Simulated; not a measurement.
# Ba4O: what a guessed cell relaxes into

The task: take a trial cell of Ba4O to zero force and stress.

Computed with an electronic-structure code (DFT PBE, scalar-relativistic, plane waves, PAW, unless a step's input says otherwise).

### 1 The system as given

It takes space group Im-3m (No. 229, cubic). Conventional cell: a = 7.055 Å, b = 7.055 Å, c = 7.055 Å, α = 90.00°, β = 90.00°, γ = 90.00°. Ba (site symmetry -3m) has 2 O at 3.05 Å as nearest neighbours. O (site symmetry m-3m) is surrounded by 8 Ba at 3.05 Å.

Coordinates:

```xyz
5
Lattice="-3.5276 3.5276 3.5276 3.5276 -3.5276 3.5276 3.5276 3.5276 -3.5276" Properties=species:S:1:pos:R:3 pbc="T T T"
Ba    1.7638    1.7638    1.7638
Ba    1.7638    1.7638   -1.7638
Ba    1.7638   -1.7638    1.7638
Ba   -1.7638    1.7638    1.7638
O     0.0000    0.0000    0.0000
```

The cell is invented: random cell by space group and Wyckoff sites (Im-3m, No. 229). Its size is a rough estimate.

### 2 Probe: one point on a coarse mesh

File input.yaml:

```yaml
crystal:
  lattice:
    - [-3.52756565, 3.52756565, 3.52756565]
    - [3.52756565, -3.52756565, 3.52756565]
    - [3.52756565, 3.52756565, -3.52756565]
  atoms:
    - { symbol: Ba, position: [0.5, 0.5, 0.5] }
    - { symbol: Ba, position: [0.0, 0.0, 0.5] }
    - { symbol: Ba, position: [0.0, 0.5, 0.0] }
    - { symbol: Ba, position: [0.5, 0.0, 0.0] }
    - { symbol: O, position: [0.0, 0.0, 0.0] }
basis:
  ecutwfc: 420
kpoints:
  mp_grid: { grid: [4, 4, 4] }
hamiltonian:
  xc: pbe
scf:
  occupations: { method: gaussian, width: 0.1 }
  lower_state_search: "off"
output:
  forces: true
  stress: true
  eigenvalues: true
```

The run is started by

```console
dft run input.yaml --threads 1 --pin off --max-ram 2048MiB --backend cpu --events-out ev --progress --plain --runs-dir out
```

The log of the run (excerpt; [...] marks lines left out):

```text
[...]
SCF converged after 7 iterations
Free energy (F): -24365.837482 eV
[...]
E sigma→0 (E₀):  -24365.829632 eV
Entropy (-TS):   -0.015700 eV (-3.140 meV/atom)
Fermi energy:    9.534840 eV
[...]
--- Forces (eV/Å), atoms counted from 1 ---
  atom   1  Ba     0.00000000    -0.00000000     0.00000000
  atom   2  Ba     0.00000000    -0.00000000    -0.00000000
  atom   3  Ba     0.00000000    -0.00000000     0.00000000
  atom   4  Ba     0.00000000     0.00000000    -0.00000000
  atom   5  O     -0.00000000     0.00000000    -0.00000000
[...]
--- Stress (GPa, compression-positive) ---
        0.388865       0.000000       0.000000
        0.000000       0.388865       0.000000
       -0.000000       0.000000       0.388865
  P = ⅓ Tr σ = 0.3889 GPa (3.889 kbar)
--- Band table (eV; the first three rows and the last of 8) ---
  k-point 0: bands = ["-19.5597", "-19.1581", "-19.1581", "-19.1581", "-7.8294", "-5.3350", "-5.3350", "-5.3350", "-5.3140", "-5.3140", "-5.3140", "-3.8865", "-3.8865", "-3.8865", "-3.5345", "-3.5345", "-3.5288", "6.7013", "6.7013", "6.7013", "7.0759", "7.6439", "7.6439", "9.1553", [...]
[...]
```

Wall time 3.1 s (1 thread of Arm Neoverse V1, shared host); peak memory 0.39 GiB.

Read-out: pressure 0.4 GPa, largest force 0.00 eV/Å, gap on this mesh none (metal). A guess like this is first relaxed loosely on the coarse mesh.

### 3 Spin check on a coarse mesh

input.yaml: that of step 2 with these lines changed.

```diff
@@ -10,3 +10,3 @@
     - { symbol: Ba, position: [0.5, 0.0, 0.0] }
-    - { symbol: O, position: [0.0, 0.0, 0.0] }
+    - { symbol: O, position: [0.0, 0.0, 0.0], spin: 1.0 }
 basis:
@@ -24 +24,4 @@
   eigenvalues: true
+  populations: true
+magnetization:
+  spin_polarized: true
```

The run is started by

```console
dft run input.yaml --threads 1 --pin off --max-ram 2048MiB --backend cpu --events-out ev --progress --plain --runs-dir out
```

The log of the run (excerpt; [...] marks lines left out):

```text
[...]
SCF converged after 14 iterations
Magnetization: -0.0000 μB (23.0000 up, 23.0000 down)
Absolute magnetization: 0.0000 μB (∫|ρ↑−ρ↓|, with the PAW one-centre terms)
Spin contamination: 0.0000 ħ² per cell (⟨S²⟩ above its minimum at these occupations)
Per-site moments (μB) at R_I (Å): [(-2.003218735735586e-6, 1.2601716048971636), (-2.0032187355111984e-6, 1.2601716048971636), (-2.003218735555387e-6, 1.2601716048971636), (-2.0032187357110524e-6, 1.2601716048971636), (-2.418013073882705e-7, 1.2601716048971636)]
Free energy (F): -24365.837482 eV
[...]
E sigma→0 (E₀):  -24365.829632 eV
Entropy (-TS):   -0.015700 eV (-3.140 meV/atom)
Fermi energy:    9.534846 eV
[...]
--- Forces (eV/Å), atoms counted from 1 ---
  atom   1  Ba     0.00000000    -0.00000000     0.00000000
  atom   2  Ba     0.00000000    -0.00000000     0.00000000
  atom   3  Ba     0.00000000    -0.00000000     0.00000000
  atom   4  Ba     0.00000000    -0.00000000     0.00000000
  atom   5  O     -0.00000000     0.00000000     0.00000000
[...]
--- Stress (GPa, compression-positive) ---
        0.388868       0.000000       0.000000
       -0.000000       0.388868       0.000000
        0.000000      -0.000000       0.388868
  P = ⅓ Tr σ = 0.3889 GPa (3.889 kbar)
--- Band table (eV; the first three rows and the last of 16) ---
[...]
--- Löwdin populations: 5 sites ---
  site symbol       q [e]    m [muB]
     0     Ba      8.6751     0.0000
     1     Ba      8.6751     0.0000
     2     Ba      8.6751     0.0000
     3     Ba      8.6751     0.0000
     4      O      7.3068    -0.0000
  spilling = 0.086802 (of n_electrons = 46.000000)
```

It took 12 s on 1 thread of Arm Neoverse V1, shared host; peak memory 0.45 GiB.

Site by site:

| atom | Löwdin electrons |
| --- | --- |
| Ba1 | 8.68 |
| Ba2 | 8.68 |
| Ba3 | 8.68 |
| Ba4 | 8.68 |
| O5 | 7.31 |

The Löwdin counts miss 3.99 of the 46 electrons, which the atomic orbitals do not span, so they are no charges.

The same cell is solved with trial moments on O. The largest site moment that stays is 0.00 μB and the cell's total 0.00 μB. The workflow keeps spin only above 0.25 μB on a site, so the next run goes without spin.

### 4 A loose first relaxation

input.yaml: that of step 3 with these lines changed.

```diff
@@ -10,3 +10,3 @@
     - { symbol: Ba, position: [0.5, 0.0, 0.0] }
-    - { symbol: O, position: [0.0, 0.0, 0.0], spin: 1.0 }
+    - { symbol: O, position: [0.0, 0.0, 0.0] }
 basis:
@@ -24,4 +24,6 @@
   eigenvalues: true
-  populations: true
-magnetization:
-  spin_polarized: true
+relax:
+  adjacent_minimum: "off"
+  f_tol: 0.04
+  max_steps: 70
+  cell: { stress_tol: 0.4 }
```

The run is started by

```console
dft run input.yaml --threads 1 --pin off --max-ram 2048MiB --backend cpu --events-out ev --progress --plain --runs-dir out
```

The log of the run (excerpt; [...] marks lines left out):

```text
Warning: RAYON_NUM_THREADS=1 ignored (pool sized by the plan → 1); use --threads N
[...]
Pseudopotentials: kind: paw
Pseudopotential: Ba, paw, valence charge 10, recommended cutoff 420 eV (normal), Ba.paw
Pseudopotential: O, paw, valence charge 6, recommended cutoff 420 eV (normal), O.paw
Functional definition: PBE
[...]
Crystal: 5 atoms, lattice volume = 175.584 Å³
Basis set: ecut = 420 eV, 3463 PW (Γ), exchange–correlation on 90×90×90 points (8 copies of the dense FFT grid, shifted against one another)
Bands: 28, of which v1, the nominal top of the filled ones, is band 23 counted from 1 (22 counted from 0)
Symmetry: 48 space group operations
Space group: Im-3m (ITA 229), of the structure as read, at distance tolerance 5.6e-5 Å
k-points: 8 of 64
[...]
SCF iter   1: F=—  HF=-24365.851464 eV  |F-HF|=—  |Δ(HF+E_count)|=         —  Δρ=6.10e-3  dr2=1.07e-1  ethr=1.77e-3  ⟨swp⟩=11.6  Hψ=1433  notcnv=0
[...]
  atom   4  Ba     0.00000000    -0.00000000    -0.00000000
  atom   5  O     -0.00000000     0.00000000     0.00000000
[...]
--- Stress (GPa, compression-positive) ---
        0.388885       0.000000      -0.000000
       -0.000000       0.388885       0.000000
        0.000000       0.000000       0.388885
  P = ⅓ Tr σ = 0.3889 GPa (3.889 kbar)
--- Band table (eV; the first three rows and the last of 8) ---
[... band rows left out ...]
[...]
--- Relaxed structure (1 steps of the walk, 1 accepted, 1 SCFs on fresh bases) ---
  F+E_penalty+E_count = -24365.83748196 eV   max|allowed force component| = 6.574e-30 eV/Å   (the final SCF, on the basis selected at the relaxed cell)
  cell:  # Å, volume = 175.5841 Å³
    - [-3.52756565, 3.52756565, 3.52756565]
    - [3.52756565, -3.52756565, 3.52756565]
    - [3.52756565, 3.52756565, -3.52756565]
  atoms:
    - { symbol: Ba, position: [0.5, 0.5, 0.5] }
    - { symbol: Ba, position: [0.0, 0.0, 0.5] }
    - { symbol: Ba, position: [0.0, 0.5, 0.0] }
    - { symbol: Ba, position: [0.5, 0.0, 0.0] }
    - { symbol: O, position: [0.0, 0.0, 0.0] }
```

It took 6.7 s on 1 thread of Arm Neoverse V1, shared host; peak memory 0.4 GiB.

The steps of the relaxation:

| step | energy from step 1 (eV/cell) | largest force component (eV/Å) | pressure (GPa) | volume (Å³) |
| --- | --- | --- | --- | --- |
| 1 | 0.0000 | 0.0000 | 0.39 | 175.58 |
| 2 | 0.0000 | 0.0000 | 0.39 | 175.58 |

Step 1 is the start. Step 2 repeats the geometry before it on a plane-wave basis chosen anew for that cell, so its energy need not be comparable with the rows above.

Lengths and angles in the start's conventional setting:

|  | before | after | change |
| --- | --- | --- | --- |
| a (Å) | 7.055 | 7.055 | 0.0 % |
| b (Å) | 7.055 | 7.055 | 0.0 % |
| c (Å) | 7.055 | 7.055 | 0.0 % |
| volume (Å³/atom) | 35.12 | 35.12 | 0.0 % |
| shortest distance (Å) | 3.055 | 3.055 | 0.0 % |
| space group (0.01 Å) | Im-3m | Im-3m | same |

The run keeps the 48 symmetry operations of the start, so it could not have lowered the symmetry.

[end of part 1 of 2]
